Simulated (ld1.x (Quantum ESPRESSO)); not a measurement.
# Neodymium: generating and testing a PAW potential

Task: generate the file, and judge it by its errors in other configurations, its logarithmic derivatives, its ghosts and its cutoff.

Program: ld1.x (Quantum ESPRESSO) 7.5. Reference atom: PBEsol, scalar-relativistic, spherical and spin-unpolarised. All values are calculated.

## Step 1: Starting point

The settings as typed:

```
element                 : neodymium (Nd, Z = 60)
type                    : PAW
frozen core             : [Kr] 4d10
valence charge          : 14
reference configuration : 4f4 5s2 5p6 5d0 6s2 6p0
partial waves           : 5s (bound): rcut 2.20, rcutus 2.60 bohr; 6s (bound): rcut 2.20, rcutus 2.60 bohr; 5p (bound): rcut 2.35, rcutus 2.85 bohr; 6p (bound, empty): rcut 2.35, rcutus 2.85 bohr; 5d (bound, empty): rcut 2.30, rcutus 2.50 bohr; 5d channel at 0.25 Ry: rcut 2.30, rcutus 2.50 bohr; 4f (bound): rcut 1.55, rcutus 1.70 bohr; 4f channel at 0.2 Ry: rcut 1.55, rcutus 1.70 bohr
local potential         : all-electron potential smoothed inside 2.55 bohr (lloc = -1)
core correction         : Bessel-smoothed model core inside 1.25 bohr
augmentation charge     : PSQ, radius 1.10 bohr
```

An earlier all-electron run gives the scale for the radii.

All-electron outer shells of the reference configuration (PBEsol, scalar-relativistic, ld1.x):

| shell | level (eV) | outermost node (bohr) | outermost maximum (bohr) |
| --- | --- | --- | --- |
| 4p | -225.70 | 0.32 | 0.59 |
| 4d | -116.57 | 0.29 | 0.62 |
| 5s | -40.49 | 0.72 | 1.32 |
| 5p | -22.10 | 0.77 | 1.50 |
| 6s | -3.52 | 1.77 | 3.78 |
| 5d | -1.93 | 0.88 | 2.24 |
| 4f | -1.79 | – | 0.67 |
| 6p | -1.22 | 2.14 | 5.04 |

## Step 2: The generation run

Nd.in reads:

```
 &input
   title='Nd', zed=60., rel=1, dft='PBESOL', iswitch=3,
   config='[Xe] 4f4 5d0 6s2 6p0',
   nld=4, rlderiv=3.10, eminld=-5.0, emaxld=5.0, deld=0.02
 /
 &inputp
   pseudotype=3, lpaw=.true., tm=.true., lloc=-1, rcloc=2.55,
   nlcc=.true., new_core_ps=.true., rcore=1.25,
   which_augfun='PSQ', rmatch_augfun=1.10,
   file_pseudopw='Nd.UPF', file_wfcaegen='ae.wfc', file_wfcncgen='nc.wfc', file_beta='beta', file_chi='chi', file_wfcusgen='us.wfc'
 /
8
5S  1  0   2.00   0.00  2.20  2.60  0.0
6S  2  0   2.00   0.00  2.20  2.60  0.0
5P  2  1   6.00   0.00  2.35  2.85  0.0
6P  3  1   0.00   0.00  2.35  2.85  0.0
5D  3  2   0.00   0.00  2.30  2.50  0.0
5D  3  2   0.00   0.25  2.30  2.50  0.0
4F  4  3   4.00   0.00  1.55  1.70  0.0
4F  4  3   0.00   0.20  1.55  1.70  0.0
 &test
   configts(1)='4f4 5s2 5p6 5d0 6s2 6p0'
 /
```

Launch:

```
$ ld1.x < Nd.in > Nd.out
```

What the program wrote to Nd.out (without the banner and most projector matrices):

```text
     Program LD1 v.7.5
     --------------------------- All-electron run ----------------------------

     Nd
     scalar relativistic calculation

     atomic number is 60.00
     dft =PBESOL   lsd =0 sic =0 latt =0  beta=0.20 tr2=1.0E-14
     Exchange-correlation= PBESOL
                           (   1   4  10   8   0   0   0)
     mesh =1257 r(mesh) = 100.04854 a.u. xmin = -7.00 dx = 0.01250
     1 Ry =  13.60569312 eV, c = 137.03599908

     n l     nl                  e(Ry)          e(Ha)          e(eV)
     1 0     1S 1( 2.00)     -3188.7072     -1594.3536    -43384.5722
     2 0     2S 1( 2.00)      -515.7742      -257.8871     -7017.4660
     2 1     2P 1( 6.00)      -461.1226      -230.5613     -6273.8919
     3 0     3S 1( 2.00)      -111.8826       -55.9413     -1522.2398
     3 1     3P 1( 6.00)       -94.6497       -47.3249     -1287.7753
     4 0     4S 1( 2.00)       -22.2330       -11.1165      -302.4951
     4 1     4P 1( 6.00)       -16.5884        -8.2942      -225.6970
     3 2     3D 1(10.00)       -70.7331       -35.3665      -962.3723
     5 0     5S 1( 2.00)        -2.9759        -1.4879       -40.4886
     5 1     5P 1( 6.00)        -1.6241        -0.8120       -22.0968
     4 2     4D 1(10.00)        -8.5677        -4.2839      -116.5699
     4 3     4F 1( 4.00)        -0.1313        -0.0656        -1.7861
     5 2     5D 1( 0.00)        -0.1420        -0.0710        -1.9323
     6 0     6S 1( 2.00)        -0.2587        -0.1294        -3.5199
     6 1     6P 1( 0.00)        -0.0894        -0.0447        -1.2164

     final scf error:  3.2E-15 reached in  36 iterations

     Etot =  -19240.940559 Ry,   -9620.470279 Ha, -261786.332642 eV

     Ekin =   20478.088170 Ry,   10239.044085 Ha,  278618.583385 eV
     Encl =  -46739.732099 Ry,  -23369.866050 Ha, -635926.451591 eV
     Eh   =    7457.887159 Ry,    3728.943579 Ha,  101469.724029 eV
     Exc  =    -437.183789 Ry,    -218.591894 Ha,   -5948.188465 eV

     normalization and overlap integrals

     s(1S/1S) =  1.000000  <r> =   0.0236  <r2> =    0.0008  r(max) =   0.0151
     s(2S/2S) =  1.000000  <r> =   0.1010  <r2> =    0.0120  r(max) =   0.0857
     s(2P/2P) =  1.000000  <r> =   0.0888  <r2> =    0.0096  r(max) =   0.0693
     s(3S/3S) =  1.000000  <r> =   0.2664  <r2> =    0.0811  r(max) =   0.2449
     s(3P/3P) =  1.000000  <r> =   0.2646  <r2> =    0.0811  r(max) =   0.2389
     s(4S/4S) =  1.000000  <r> =   0.6074  <r2> =    0.4164  r(max) =   0.5659
     s(4P/4P) =  1.000000  <r> =   0.6433  <r2> =    0.4707  r(max) =   0.5875
     s(3D/3D) =  1.000000  <r> =   0.2418  <r2> =    0.0688  r(max) =   0.1956
     s(5S/5S) =  1.000000  <r> =   1.4723  <r2> =    2.4392  r(max) =   1.3240
     s(5P/5P) =  1.000000  <r> =   1.7290  <r2> =    3.4006  r(max) =   1.5003
     s(4D/4D) =  1.000000  <r> =   0.7073  <r2> =    0.5807  r(max) =   0.6176
     s(4F/4F) =  1.000001  <r> =   1.1288  <r2> =    1.8389  r(max) =   0.6657
     s(5D/5D) =  1.000000  <r> =   3.3084  <r2> =   13.6163  r(max) =   2.2382
     s(6S/6S) =  1.000000  <r> =   4.4142  <r2> =   22.0900  r(max) =   3.7835
     s(6P/6P) =  1.000000  <r> =   6.0693  <r2> =   42.3072  r(max) =   5.0438

     ------------------------ End of All-electron run ------------------------

     --------------------- Generating PAW atomic setup --------------------

      Generating local potential from pseudized AE potential:
      Matching radius rcloc =   2.5500

      Local pseudo, rcloc= 2.536 Estimated cut-off energy=     3.90 Ry

      Computing core charge for nlcc:

       r > 1.26 : true rho core
      Core charge pseudized with two Bessel functions
      Integrated core pseudo-charge :  12.54
      Wfc-us  5S rcutus= 2.600  Estimated cut-off energy=     8.37 Ry
      Wfc-us  6S rcutus= 2.600  Estimated cut-off energy=    17.01 Ry
      Wfc-us  5P rcutus= 2.874  Estimated cut-off energy=    10.43 Ry
      Wfc-us  6P rcutus= 2.874  Estimated cut-off energy=    19.42 Ry
      Wfc-us  5D rcutus= 2.474  Estimated cut-off energy=    18.28 Ry
      Wfc-us  5D rcutus= 2.474  Estimated cut-off energy=    19.21 Ry
      Wfc-us  4F rcutus= 1.700  Estimated cut-off energy=    54.85 Ry
      Wfc-us  4F rcutus= 1.700  Estimated cut-off energy=    59.96 Ry

     Required augmentation: PSQ   radius:    1.100000

     Q pseudized with Bessel functions
     Expected ecutrho=     439.7165 due to l1=  3   l2=  3

     Estimated PAW energy = -529.902733 Ryd

     The PAW screened D coefficients
     2.06957     1.93791     0.00000     0.00000     0.00000     0.00000
     0.00000     0.00000
     1.93791     1.05250     0.00000     0.00000     0.00000     0.00000
     0.00000     0.00000
     0.00000     0.00000    -0.34450     0.37829     0.00000     0.00000
     0.00000     0.00000
     0.00000     0.00000     0.37829     0.12756     0.00000     0.00000
     0.00000     0.00000
     0.00000     0.00000     0.00000     0.00000     0.00595     0.00408
     0.00000     0.00000
     0.00000     0.00000     0.00000     0.00000     0.00408     0.00384
     0.00000     0.00000
     0.00000     0.00000     0.00000     0.00000     0.00000     0.00000
    -2.06327    -1.05354
     0.00000     0.00000     0.00000     0.00000     0.00000     0.00000
    -1.05354    -0.53493

     The PAW descreened D coefficients (US)
     0.07166    -0.49386     0.00000     0.00000     0.00000     0.00000
     0.00000     0.00000
    -0.49386    -0.79049     0.00000     0.00000     0.00000     0.00000
     0.00000     0.00000
     0.00000     0.00000     0.73359    -0.30019     0.00000     0.00000
     0.00000     0.00000
     0.00000     0.00000    -0.30019    -0.63705     0.00000     0.00000
     0.00000     0.00000
     0.00000     0.00000     0.00000     0.00000     0.04289     0.04566
     0.00000     0.00000
     0.00000     0.00000     0.00000     0.00000     0.04566     0.04885
     0.00000     0.00000
     0.00000     0.00000     0.00000     0.00000     0.00000     0.00000
     2.26811     1.45714
     0.00000     0.00000     0.00000     0.00000     0.00000     0.00000
     1.45714     0.92077

     ------------------- End of pseudopotential generation -------------------

     [... the all-electron block is printed once more ...]


     Computing logarithmic derivative in   3.11717
     Computing logarithmic derivative in   3.11717
     Computing the partial wave expansion
     R is outside the sphere for l=    0 j= 0.00
     R is outside the sphere for l=    0 j= 0.00
     R is outside the sphere for l=    1 j= 0.00
     R is outside the sphere for l=    1 j= 0.00
     R is outside the sphere for l=    2 j= 0.00
     R is outside the sphere for l=    2 j= 0.00
     R is outside the sphere for l=    3 j= 0.00
     R is outside the sphere for l=    3 j= 0.00

     ---------------------- Testing the pseudopotential ----------------------

     Nd
     scalar relativistic calculation

     atomic number is 60.00   valence charge is 14.00
     dft = SLA  PW   PSX  PSC   lsd =0 sic =0 latt =0  beta=0.20 tr2=1.0E-14
     mesh =1257 r(mesh) = 100.04854 xmin = -7.00 dx = 0.01250

     n l     nl             e AE (Ry)        e PS (Ry)    De AE-PS (Ry)
     4 3     4F   1( 4.00)       -0.13127       -0.13134        0.00006
     1 0     5S   1( 2.00)       -2.97586       -2.97591        0.00006
     2 1     5P   1( 6.00)       -1.62408       -1.62414        0.00006
     3 2     5D   1( 0.00)       -0.14202       -0.14206        0.00004
     2 0     6S   1( 2.00)       -0.25871       -0.25874        0.00003
     3 1     6P   1( 0.00)       -0.08940       -0.08943        0.00003

     eps = 1.4E-15  iter =  8

     Etot =  -19240.940559 Ry,   -9620.470279 Ha, -261786.332642 eV
     Etotps =  -529.902738 Ry,    -264.951369 Ha,   -7209.694040 eV

     Ekin =     221.733200 Ry,     110.866600 Ha,    3016.833868 eV
     Encl =    -415.790099 Ry,    -207.895050 Ha,   -5657.112491 eV
     Ehrt =     101.337895 Ry,      50.668947 Ha,    1378.772296 eV
     Ecxc =    -437.183733 Ry,    -218.591867 Ha,   -5948.187714 eV
     (Ecc =     -27.825506 Ry,     -13.912753 Ha,    -378.585299 eV)

     ---------------------- End of pseudopotential test ----------------------
```

It took 2.1 s on 1 thread of Neoverse-V1, shared host. This counts the later configuration tests of the new file too.

Partial waves on a coarse radial grid (AE all-electron, PS pseudo):

```tsv
r (bohr)	6p AE	6p PS
0.143	0.0496	0.0163
0.285	0.0162	0.0623
0.428	-0.0928	0.1316
0.570	-0.0954	0.2130
0.713	-0.0259	0.2955
0.855	0.0578	0.3662
0.998	0.1261	0.4162
1.140	0.1681	0.4385
1.283	0.1848	0.4311
1.425	0.1801	0.3960
1.568	0.1592	0.3380
1.710	0.1272	0.2655
1.853	0.0877	0.1855
1.995	0.0444	0.1068
2.138	-0.0009	0.0335
2.280	-0.0459	-0.0302
2.423	-0.0901	-0.0848
2.565	-0.1321	-0.1310
2.708	-0.1719	-0.1719
2.850	-0.2088	-0.2088
2.992	-0.2430	-0.2430
3.135	-0.2746	-0.2746
3.278	-0.3033	-0.3033
3.420	-0.3292	-0.3292
3.563	-0.3524	-0.3524
3.705	-0.3729	-0.3729
```

## Step 3: Transferability test

Nd.test.in reads:

```
 &input
   title='Nd', zed=60., rel=1, dft='PBESOL', iswitch=2,
   config='[Xe] 4f4 5d0 6s2 6p0'
 /
 &test
   file_pseudo='Nd.UPF', nconf=8,
   configts(1)='4f4 5s2 5p6 5d0 6s2 6p0',
   configts(2)='4f4 5s2 5p6 5d0 6s1 6p0',
   configts(3)='4f4 5s2 5p6 5d0 6s0 6p0',
   configts(4)='4f3 5s2 5p6 5d0 6s0 6p0',
   configts(5)='4f3 5s2 5p6 5d0 6s2 6p0',
   configts(6)='4f4 5s2 5p6 5d1 6s0 6p0',
   configts(7)='4f4 5s1 5p6 5d0 6s2 6p0',
   configts(8)='4f4 5s2 5p6 5d0 6s1 6p1'
 /
```

Launch:

```
$ ld1.x < Nd.test.in > Nd.test.out
```

Nd.test.out, the pseudopotential blocks:

```text
     ---------------------- Testing the pseudopotential ----------------------

     Nd
     scalar relativistic calculation

     atomic number is 60.00   valence charge is 14.00
     dft =SLA  PW   PSX  PSC   lsd =0 sic =0 latt =0  beta=0.20 tr2=1.0E-14
     mesh =1257 r(mesh) = 100.04854 xmin = -7.00 dx = 0.01250

     n l     nl             e AE (Ry)        e PS (Ry)    De AE-PS (Ry)
     4 3     4F   1( 4.00)       -0.13127       -0.13134        0.00006
     1 0     5S   1( 2.00)       -2.97586       -2.97591        0.00006
     2 1     5P   1( 6.00)       -1.62408       -1.62414        0.00006
     3 2     5D   1( 0.00)       -0.14202       -0.14206        0.00004
     2 0     6S   1( 2.00)       -0.25871       -0.25874        0.00003
     3 1     6P   1( 0.00)       -0.08940       -0.08943        0.00003

     eps = 4.0E-15  iter =  9

     Etot =  -19240.940559 Ry,   -9620.470279 Ha, -261786.332642 eV
     Etotps =  -529.902738 Ry,    -264.951369 Ha,   -7209.694034 eV

     Ekin =     221.733199 Ry,     110.866600 Ha,    3016.833864 eV
     Encl =    -415.790098 Ry,    -207.895049 Ha,   -5657.112475 eV
     Ehrt =     101.337894 Ry,      50.668947 Ha,    1378.772289 eV
     Ecxc =    -437.183733 Ry,    -218.591867 Ha,   -5948.187713 eV
     (Ecc =     -27.825506 Ry,     -13.912753 Ha,    -378.585299 eV)

     ---------------------- End of pseudopotential test ----------------------

     ---------------------- Testing the pseudopotential ----------------------

     Nd
     [...]
     n l     nl             e AE (Ry)        e PS (Ry)    De AE-PS (Ry)
     4 3     4F   1( 4.00)       -0.56565       -0.56736        0.00172
     1 0     5S   1( 2.00)       -3.41579       -3.41717        0.00138
     2 1     5P   1( 6.00)       -2.06296       -2.06404        0.00108
     3 2     5D   1( 0.00)       -0.53851       -0.53887        0.00036
     2 0     6S   1( 1.00)       -0.60250       -0.60254        0.00004
     3 1     6P   1( 0.00)       -0.38282       -0.38297        0.00015

     eps = 7.7E-17  iter = 12

     Etot =  -19240.513031 Ry,   -9620.256516 Ha, -261780.515835 eV
     Etotps =  -529.475031 Ry,    -264.737516 Ha,   -7203.874793 eV
     dEtot_ae =       0.427527 Ry
     dEtot_ps =       0.427706 Ry,   Delta E=      -0.000179 Ry

     [...]
     ---------------------- End of pseudopotential test ----------------------

     ---------------------- Testing the pseudopotential ----------------------

     Nd
     [...]
     n l     nl             e AE (Ry)        e PS (Ry)    De AE-PS (Ry)
     4 3     4F   1( 4.00)       -1.07310       -1.07002       -0.00307
     1 0     5S   1( 2.00)       -3.92943       -3.92874       -0.00069
     2 1     5P   1( 6.00)       -2.57216       -2.57177       -0.00039
     3 2     5D   1( 0.00)       -0.99284       -0.99291        0.00007
     2 0     6S   1( 0.00)       -0.97246       -0.97257        0.00012
     3 1     6P   1( 0.00)       -0.69662       -0.69801        0.00138

     eps = 3.1E-15  iter = 11

     Etot =  -19239.727324 Ry,   -9619.863662 Ha, -261769.825735 eV
     Etotps =  -528.688975 Ry,    -264.344488 Ha,   -7193.179957 eV
     dEtot_ae =       1.213235 Ry
     dEtot_ps =       1.213762 Ry,   Delta E=      -0.000527 Ry

     [...]
     ---------------------- End of pseudopotential test ----------------------
```

5 tests gave no usable energy difference (4f3 5s2 5p6 5d0 6s0 6p0; 4f3 5s2 5p6 5d0 6s2 6p0; 4f4 5s2 5p6 5d1 6s0 6p0; 4f4 5s1 5p6 5d0 6s2 6p0; others); the test run stopped with "negative rho".

Excitation and ionisation energies from 4f4 5s2 5p6 5d0 6s2 6p0, with the error of the potential.

| valence configuration | charge | ΔE all-electron (eV) | error AE − PS (meV) |
| --- | --- | --- | --- |
| 4f4 5s2 5p6 5d0 6s1 6p0 | +1 | 5.817 | -2.4 |
| 4f4 5s2 5p6 5d0 6s0 6p0 | +2 | 16.507 | -7.2 |

## Step 4: Does it scatter like the atom?

Taken from the files of the generation run. The phase is arctan(r·u′/u) with u = r·R, unwrapped, with energies in Ry. A pole is an energy at which the radial function vanishes at the test radius. The pseudo phase is shifted by a multiple of π to meet the all-electron one at the reference energy. Levels narrower than the energy grid can be missing from the poles. Left out: p, d, where the overlap operator is not positive , so their phases aren't trusted. The last column is the largest difference on the grid between −1 and +1 Ry.

| channel | radius (bohr) | reference (Ry) | poles AE | poles PS | window around the reference with phases within 0.05 rad (Ry) | largest difference near zero (rad) |
| --- | --- | --- | --- | --- | --- | --- |
| s | 3.12 | -0.26 | -2.92, 2.36 | -2.92, 2.39 | below 4.7 | 0.001 |
| f | 3.12 | -0.13 | -0.08, 3.14 | -0.08, 3.18 | below 4.6 | 0.000 |

Phases (rad) along the scan:

```tsv
E (Ry)	s AE	s PS	f AE	f PS
-5.00	1.410	1.410	1.435	1.435
-4.48	1.396	1.396	1.428	1.428
-3.96	1.377	1.377	1.420	1.420
-3.44	1.334	1.334	1.410	1.410
-2.92	-1.576	-1.576	1.399	1.399
-2.40	-1.768	-1.768	1.384	1.384
-1.88	-1.821	-1.821	1.365	1.365
-1.36	-1.887	-1.887	1.338	1.338
-0.84	-2.008	-2.008	1.294	1.294
-0.32	-2.323	-2.323	1.140	1.140
0.20	-3.439	-3.438	-1.870	-1.870
0.72	-4.299	-4.298	-2.087	-2.087
1.24	-4.538	-4.536	-2.749	-2.747
1.76	-4.642	-4.640	-4.117	-4.112
2.28	-4.705	-4.702	-4.515	-4.511
2.80	-4.752	-4.748	-4.656	-4.651
3.32	-4.797	-4.790	-4.739	-4.732
3.84	-4.848	-4.836	-4.811	-4.798
4.36	-4.921	-4.895	-4.903	-4.874
4.88	-5.060	-4.993	-5.092	-4.997
```

## Step 5: Cutoff and ghost test in a Bessel basis

This step uses the generator's waves and projectors in a separate script. Basis: spherical Bessel functions vanishing at 20 bohr, q² up to the cutoff; potential fixed at the reference.

No cutoffs are read. The overlap operator is not positive in p, d (lowest eigenvalue -5.471), so the test is not defined there. The ghost test is not conclusive.

## Step 6: Outcome

```
                                                quantity                                                     value
                                                 cutoffs                                            not determined
                                            bound ghosts                                            not determined
                            largest test error (AE − PS)  -7.2 meV, for 4f4 5s2 5p6 5d0 6s0 6p0 (5 tests unsolved)
largest phase difference near zero energy, channels read                                                 0.001 rad
         lowest eigenvalue of the overlap (Bessel basis)                                                -5.471 (d)
               density cutoff estimated by the generator                                                    440 Ry
```

The overlap operator is not positive definite in p, d, so a plane-wave run would break down once the basis is large enough. By total energies transferability is good where solved: the largest error is 7.2 meV on 16.5 eV, for 4f4 5s2 5p6 5d0 6s0 6p0. The test run broke off, so later configurations gave nothing; the verdict rests on few tests. No cutoffs are read. Ghosts could not be judged. Near zero energy the phases of the channels with partial waves that could be evaluated agree within 0.001 rad.
